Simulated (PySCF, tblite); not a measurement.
**C₅H₁₀FGe radical: geometry, infrared bands and EPR parameters**

What infrared bands and EPR parameters should C₅H₁₀FGe radical (`FC[C@H]1[CH][CH2][GeH2][CH2]1`) show?

Programs: tblite 0.8.0 and PySCF 2.14.0, with density-fitted response routines of our own. Each step states its level of theory. These are calculated values for one molecule in the gas phase, unless marked as measured. Atoms count from 0, in the outputs and in this text.

### Step 1. The starting structure

17 atoms, charge 0, multiplicity 2; geometry from: force field or distance geometry start.

Bonds of the start (Å): F0–C1 1.37, C1–C2 1.54, C2–C3 1.44, C3–C4 1.48, C4–Ge5 1.95, Ge5–C6 1.94, C6–C2 1.47, C1–H7 1.11, C1–H8 1.10, C2–H9 1.13, C3–H10 1.11, C4–H11 1.11, C4–H12 1.10, Ge5–H13 1.54, Ge5–H14 1.54, C6–H15 1.10, C6–H16 1.13.

### Step 2. Geometry optimisation with GFN2-xTB

Job settings and geometry (Å):

```
{"job": {"kind": "relax", "xc": "GFN2-xTB", "basis": "xTB"}, "charge": 0, "multiplicity": 2}
F     -2.706600    -0.725100    -0.964300
C     -1.911900     0.266200    -0.441900
C     -0.757900    -0.345500     0.376300
C      0.019800    -1.174400    -0.515200
C      1.481100    -1.142200    -0.299500
Ge     1.638100     0.770600     0.054200
C     -0.048300     0.773600     1.014800
H     -2.504400     0.943600     0.210000
H     -1.516900     0.876500    -1.274000
H     -1.291700    -0.987900     1.143600
H     -0.220400    -1.124100    -1.600400
H      2.078900    -1.448200    -1.181200
H      1.777400    -1.644300     0.634300
H      2.845500     1.123600     0.934700
H      1.486000     1.650900    -1.201400
H     -0.564700     1.745400     1.024200
H      0.188900     0.453300     2.076000
```

Launch:

```bash
$ OMP_NUM_THREADS=1 python probes_run.py task.json out
```

One launch serves the whole session: the jobs run in the order shown.

Log:

```text
step      E/eV     max force
  0    -608.11894    3.731
  1    -608.41694    0.848
  2    -608.46085    0.480
  3    -608.52598    0.526
  4    -608.56428    0.632
  5    -608.59829    0.547
  6    -608.61527    0.282
  7    -608.62862    0.283
  8    -608.64089    0.347
  9    -608.65258    0.392
 10    -608.66170    0.247
 11    -608.66895    0.210
 12    -608.67517    0.218
 13    -608.68150    0.293
 14    -608.68698    0.219
 15    -608.69009    0.114
 16    -608.69195    0.109
 17    -608.69398    0.171
 18    -608.69628    0.173
 19    -608.69850    0.102
 20    -608.70020    0.084
 21    -608.70152    0.096
 22    -608.70287    0.121
 23    -608.70443    0.105
 24    -608.70597    0.101
 25    -608.70716    0.074
 26    -608.70799    0.066
 27    -608.70866    0.061
 28    -608.70927    0.076
 29    -608.70990    0.069
 30    -608.71050    0.053
 31    -608.71112    0.054
 32    -608.71164    0.076
 33    -608.71247    0.092
 34    -608.71318    0.065
 35    -608.71387    0.067
 36    -608.71459    0.065
 37    -608.71550    0.096
 38    -608.71643    0.099
 39    -608.71706    0.057
 40    -608.71739    0.050
 41    -608.71771    0.052
 42    -608.71820    0.067
 43    -608.71880    0.082
 44    -608.71938    0.077
 45    -608.71987    0.049
 46    -608.72034    0.049
 47    -608.72083    0.070
 48    -608.72136    0.063
 49    -608.72184    0.072
 50    -608.72225    0.054
 51    -608.72265    0.048
 52    -608.72301    0.041
 53    -608.72326    0.041
 54    -608.72344    0.039
 55    -608.72358    0.049
 56    -608.72371    0.036
 57    -608.72381    0.026
 58    -608.72389    0.025
 59    -608.72398    0.037
 60    -608.72412    0.051
 61    -608.72431    0.050
 62    -608.72455    0.042
 63    -608.72484    0.072
 64    -608.72523    0.065
 65    -608.72565    0.081
 66    -608.72602    0.065
 67    -608.72641    0.050
 68    -608.72669    0.034
 69    -608.72685    0.045
 70    -608.72702    0.045
 71    -608.72720    0.053
 72    -608.72778    0.081
 73    -608.72821    0.078
 74    -608.72898    0.072
 75    -608.72926    0.171
 76    -608.73057    0.233
 77    -608.73177    0.099
 78    -608.73335    0.090
 79    -608.73478    0.110
 80    -608.73867    0.207
 81    -608.74114    0.110
 82    -608.74055    0.139
 83    -608.74240    0.069
 84    -608.74281    0.061
 85    -608.74384    0.082
 86    -608.74441    0.068
 87    -608.74469    0.039
 88    -608.74489    0.026
 89    -608.74506    0.029
 90    -608.74524    0.036
 91    -608.74546    0.039
 92    -608.74576    0.043
 93    -608.74616    0.045
 94    -608.74663    0.056
 95    -608.74730    0.065
 96    -608.74808    0.077
 97    -608.74914    0.099
 98    -608.75004    0.099
 99    -608.75136    0.108
100    -608.75227    0.122
101    -608.75355    0.100
102    -608.75492    0.077
103    -608.75623    0.122
104    -608.75777    0.101
105    -608.75902    0.098
106    -608.75908    0.188
107    -608.76019    0.066
108    -608.76055    0.051
109    -608.76104    0.093
110    -608.76182    0.098
111    -608.76225    0.074
112    -608.76273    0.053
113    -608.76309    0.049
114    -608.76343    0.048
115    -608.76379    0.062
116    -608.76424    0.053
117    -608.76469    0.057
118    -608.76511    0.067
119    -608.76550    0.069
120    -608.76605    0.083
121    -608.76708    0.091
122    -608.76828    0.077
123    -608.76930    0.105
124    -608.77010    0.112
125    -608.77085    0.106
126    -608.77164    0.103
127    -608.77246    0.074
128    -608.77319    0.035
129    -608.77353    0.042
130    -608.77398    0.045
131    -608.77431    0.049
132    -608.77467    0.048
133    -608.77495    0.044
134    -608.77520    0.051
135    -608.77538    0.030
136    -608.77555    0.032
137    -608.77568    0.029
138    -608.77578    0.023
139    -608.77584    0.014
140    -608.77588    0.014
141    -608.77592    0.016
142    -608.77597    0.024
143    -608.77602    0.022
144    -608.77606    0.014
145    -608.77610    0.014
146    -608.77613    0.016
147    -608.77616    0.018
148    -608.77618    0.013
149    -608.77619    0.010
150    -608.77620    0.009
```

Step by step: (not every step is listed)

```csv
step,energy from step 0 (eV),largest force (eV/Å)
0,0.0000,3.7308
1,-0.2980,0.8482
2,-0.3419,0.4797
3,-0.4070,0.5262
4,-0.4453,0.6320
5,-0.4794,0.5469
6,-0.4963,0.2825
7,-0.5097,0.2827
8,-0.5220,0.3471
21,-0.5826,0.0959
34,-0.5942,0.0655
47,-0.6019,0.0702
60,-0.6052,0.0509
73,-0.6093,0.0779
86,-0.6255,0.0683
99,-0.6324,0.1084
112,-0.6438,0.0534
125,-0.6519,0.1055
138,-0.6568,0.0228
145,-0.6572,0.0140
146,-0.6572,0.0164
147,-0.6572,0.0179
148,-0.6572,0.0131
149,-0.6573,0.0104
150,-0.6573,0.0092
```

Close pairs (by a distance rule), those that changed most:

```csv
bond,before (Å),after (Å),change (Å)
C2–C6,1.471,1.542,+0.071
C4–Ge5,1.952,2.000,+0.048
Ge5–C6,1.941,1.986,+0.045
C6–H16,1.134,1.090,-0.043
C2–C3,1.445,1.485,+0.041
C2–H9,1.134,1.095,-0.040
C3–H10,1.113,1.074,-0.038
Ge5–H14,1.541,1.509,-0.032
```

The final coordinates are the input of the step that follows.

### Step 3. Infrared spectrum with GFN2-xTB

Job settings and geometry (Å):

```
{"job": {"kind": "ir", "xc": "GFN2-xTB", "basis": "xTB"}, "charge": 0, "multiplicity": 2}
F     -2.365924    -0.639444    -1.396241
C     -1.647794     0.301127    -0.704236
C     -0.896416    -0.337222     0.475194
C      0.054668    -1.374915     0.001767
C      1.265338    -0.908823    -0.692956
Ge     1.615946     0.851549     0.188086
C     -0.099768     0.775808     1.185066
H     -2.366392     1.051526    -0.357485
H     -0.942900     0.754317    -1.411181
H     -1.642547    -0.779302     1.143082
H     -0.135351    -2.418452     0.171555
H      1.089496    -0.738574    -1.763685
H      2.076693    -1.633010    -0.622360
H      2.820563     0.897148     1.090079
H      1.738276     2.028000    -0.748959
H     -0.660532     1.708021     1.216842
H      0.089644     0.474274     2.215524
```

Log:

```text
mode    cm-1     km/mol
  1      65.4      1.92
  2      78.8      3.08
  3     126.8      7.26
  4     212.7     10.52
  5     267.2     12.31
  6     310.3      2.67
  7     386.0     16.12
  8     394.8     15.77
  9     472.0     21.11
 10     511.8      2.88
 11     530.1     27.63
 12     584.3    126.37
 13     612.9     14.37
 14     687.6     79.44
 15     758.9     15.06
 16     772.9     80.81
 17     840.4    224.11
 18     870.6      8.57
 19     972.5      0.48
 20     982.7      1.71
 21    1004.6     14.89
 22    1048.4     47.90
 23    1055.1     62.72
 24    1112.5      0.36
 25    1130.2      9.61
 26    1161.5     10.84
 27    1179.1      3.80
 28    1208.4      9.13
 29    1257.5      1.38
 30    1298.9     15.70
 31    1311.6      0.37
 32    1323.1      4.89
 33    1426.5      3.95
 34    1443.9      1.49
 35    1459.1      2.91
 36    1912.7    285.28
 37    1991.3    526.53
 38    2827.5     20.96
 39    2915.5     24.11
 40    2931.2     32.75
 41    2941.7     65.55
 42    2972.6     25.91
 43    2974.3     41.02
 44    2994.3     36.38
 45    3127.5     37.45
```

Which atoms move in the most intense modes:

```csv
cm⁻¹,km/mol,atoms
584,126.4,"H13 43 %, H14 34 %, C4 11 %"
688,79.4,"C6 24 %, C4 13 %, H11 11 %"
773,80.8,"H15 29 %, C6 28 %, H16 17 %"
840,224.1,"H13 48 %, H14 48 %"
1055,62.7,"H11 33 %, C1 25 %, F0 15 %"
1913,285.3,"H14 66 %, H13 33 %"
1991,526.5,"H13 66 %, H14 33 %"
2942,65.5,H9 85 %
```

### Step 4. g tensor and hyperfine couplings: B3LYP/def2-TZVP-core+pcH-1

Settings changed since step 3:

```diff
@@ -1,2 +1,2 @@
-{"job": {"kind": "ir", "xc": "GFN2-xTB", "basis": "xTB"}, "charge": 0, "multiplicity": 2}
+{"job": {"kind": "epr", "basis": "pcH-1"}, "charge": 0, "multiplicity": 2}
 F     -2.365924    -0.639444    -1.396241
```

Method: UKS B3LYP, def2-TZVP-core on Ge, pcH-1 on C F H, non-relativistic, mean-field spin-orbit, GIAO.

Log:

```text
UKS, coarse grid
  cycle   1  E = -2373.27887114  |g| = 1.38e+00
  cycle   2  E = -2373.17006466  |g| = 1.05e+00
  cycle   3  E = -2373.36866137  |g| = 3.99e-01
  cycle   4  E = -2373.41112945  |g| = 5.44e-02
  cycle   5  E = -2373.41203624  |g| = 1.66e-02
  cycle   6  E = -2373.41211398  |g| = 2.94e-03
  cycle   7  E = -2373.41212073  |g| = 1.58e-03
  cycle   8  E = -2373.41211855  |g| = 5.57e-04
UKS, final grid
  cycle   1  E = -2373.41211796  |g| = 6.88e-04
  cycle   2  E = -2373.41211773  |g| = 1.05e-03
  cycle   3  E = -2373.41211816  |g| = 6.11e-05
  cycle   4  E = -2373.41211816  |g| = 4.72e-05
  cycle   5  E = -2373.41211816  |g| = 1.24e-05
E = -2373.41211816 Eh   <S^2> = 0.7540 (exact 0.7500)
g shifts (ppm)      1          2          3
  rmc          -147       -147       -147
  gc             11         28         30
  oz_so       -1497        538       1377
  total       -1634        419       1260
hyperfine (MHz)  atom isotope    a_iso     a_fc   dipolar eigenvalues
    0   19F      17.57      17.59     -6.90      1.81      5.09
    1   13C      57.10      57.11     -5.84     -5.20     11.04
    2   13C     -31.03     -31.04     -1.54     -0.58      2.12
    3   13C      88.47      88.60    -79.23    -78.92    158.15
    4   13C     -35.34     -35.35     -2.58      0.14      2.44
    5  73Ge     -24.99     -25.19     -3.39      1.60      1.79
    6   13C      38.48      38.55     -3.19     -2.72      5.91
    7    1H       7.50       7.50     -3.45     -1.65      5.10
    8    1H      -3.79      -3.79     -4.47     -1.62      6.10
    9    1H      10.40      10.40     -5.38     -3.78      9.15
   10    1H     -63.94     -63.94    -38.18      0.24     37.93
   11    1H     157.31     157.31     -5.18     -3.37      8.55
   12    1H      31.90      31.89     -4.56     -3.83      8.39
   13    1H       0.83       0.82     -1.51     -1.23      2.74
   14    1H       5.97       5.97     -1.44     -0.92      2.37
   15    1H       5.67       5.68     -2.60     -1.42      4.02
   16    1H      -2.89      -2.87     -3.85     -2.30      6.14
```

Wall time 5 min (1 thread of Arm Neoverse V1, shared host); peak memory 1.4 GiB.

Principal g values 2.00069, 2.00274, 2.00358; g(iso) = 2.00233, against 2.00232 for a free electron.

Hyperfine couplings, nucleus by nucleus at this fixed geometry (no averaging over rotations):

```csv
nuclei,isotope,a(iso) (MHz),"a(iso) (G, at g = 2.0023)",largest dipolar term (MHz)
H11,1H,157.3,56.1,8.5
C3,13C,88.5,31.6,158.2
H10,1H,-63.9,-22.8,-38.2
C1,13C,57.1,20.4,11.0
C6,13C,38.5,13.7,5.9
C4,13C,-35.3,-12.6,-2.6
H12,1H,31.9,11.4,8.4
C2,13C,-31.0,-11.1,2.1
Ge5,73Ge,-25.0,-8.9,-3.4
F0,19F,17.6,6.3,-6.9
H9,1H,10.4,3.7,9.2
H7,1H,7.5,2.7,5.1
H14,1H,6.0,2.1,2.4
H15,1H,5.7,2.0,4.0
```

Mulliken spin populations:

F0 0.00; C1 0.04; C2 -0.07; C3 1.01; C4 -0.09; Ge5 0.04; C6 0.03; H7 0.00; H8 0.00; H9 0.01; H10 -0.05; H11 0.06; H12 0.01; H13 0.00; H14 0.01; H15 0.00; H16 0.00

In first order the couplings over 0.8 MHz of 1H, 19F give 2046 distinct lines over 109.8 G.

The fields below are evaluated on a grid from the run's orbitals.

ELF in a plane through or near 5 of the atoms.

Ten even steps from '0' (0.00) to '9' (1.00):
```
0000000000000000000000000000
0000000000000000000000000000
0000000000000000000000000000
0000000000000257510000000000
0000022100002899950000000000
0000588511124899940000000000
0005999963476579600000000000
0028999962278226200121000000
0027999931158578531111000000
0004899721122353374100000000
0000232234531264373100000000
0000000135668558510133100000
0000000478659427400243100000
0000003999967767400132000000
0000006999941345400000000000
0000003999710012200000000000
0000000133100000000000000000
0000000000000000000000000000
0000000000000000000000000000
0000000000000000000000000000
```
The map spans 11.1 Å across and 9.5 Å up, centred on the molecule. Atoms in the plane (x, y in Å): C2 (0.9, 0.0), C6 (-0.1, 1.3), H12 (-1.9, -1.9), H13 (-3.0, 1.0), H15 (0.4, 2.1).

log10 of the density (e/Å³) in the same plane.

Ten even steps from ' ' (-4.0) to '@' (0.7):
```
                                                        
                                                        
                  ......::::----::....                  
          ....::::::::----========--::..                
      ..::--------======++**####**==--::..              
    ..::--==++++++++++****##%%%%##++==--::::..          
  ..::--++**####****####%%%%@@%%##++======--::..        
  ..--==++##%%%%######%%%%@@@@%%##**++++++==--..        
  ..--==++##%%%%%%%%%%%%%%%%%%%%%%##****++==--::        
  ..::--==****####%%%%######%%@@@@%%##**++==--..        
    ::::--==++**############%%%%@@%%##****++==::        
    ....::--==++**##%%%%%%%%%%%%####********++--        
        ::--==**##%%%%%%@@@@@@%%##**********==--        
        ..--==**%%%%%%%%%%%%%%##**++++++++++==::        
        ..::==**##%%####********++========--::          
          ::--++******++++++++++==--::::....            
            ::----====------------::..                  
              ..::::::::::::::....                      
                                                        
                                                        
```
The map spans 11.1 Å across and 9.5 Å up, centred on the molecule. Atoms in the plane (x, y in Å): C2 (0.9, 0.0), C6 (-0.1, 1.3), H12 (-1.9, -1.9), H13 (-3.0, 1.0), H15 (0.4, 2.1).

On the surface of density 0.002 e/bohr³ the electrostatic potential runs from -1.14 V near F0 to 0.89 V near Ge5.

The spin density lies nearest to C3 62 %; H10 10 %; H11 6 %.

### Step 5. Summary of results

| quantity | value |
| --- | --- |
| strongest single infrared mode (GFN2-xTB) | 1991 cm⁻¹, 527 km/mol |
| zero-point energy (GFN2-xTB) | 80.7 kcal/mol |
| g(iso) (B3LYP) | 2.00233 |
| ⟨S²⟩ | 0.754 (exact 0.75) |
| largest a(iso) | 1H on H11, 157.3 MHz |
| potential on the surface of density 0.002 e/bohr³, 1st and 99th percentile | -1.14 V and 0.89 V |

**Reading.** Relaxing lowered the energy by 0.657 eV in 150 steps; the close pair that moved most is C2–C6, from 1.471 to 1.542 Å. No mode is imaginary among the 45: a minimum at this level. The strongest single mode, at 1991 cm⁻¹, moves mainly H13 and H14. GFN2-xTB is a fitted tight-binding method: band positions and strengths are rough. Its intensities can rank the bands wrongly. Most of the unpaired spin sits on C3 (1.01 e). The isotropic g lies 0.0 ppt above the free-electron value. The hyperfine terms hold no scalar relativity, which the heavier nuclei need. These values are for one conformer; the search (at its own cheap level) found 1 more, at 0.19 kcal/mol, and measured spectra average over such forms.
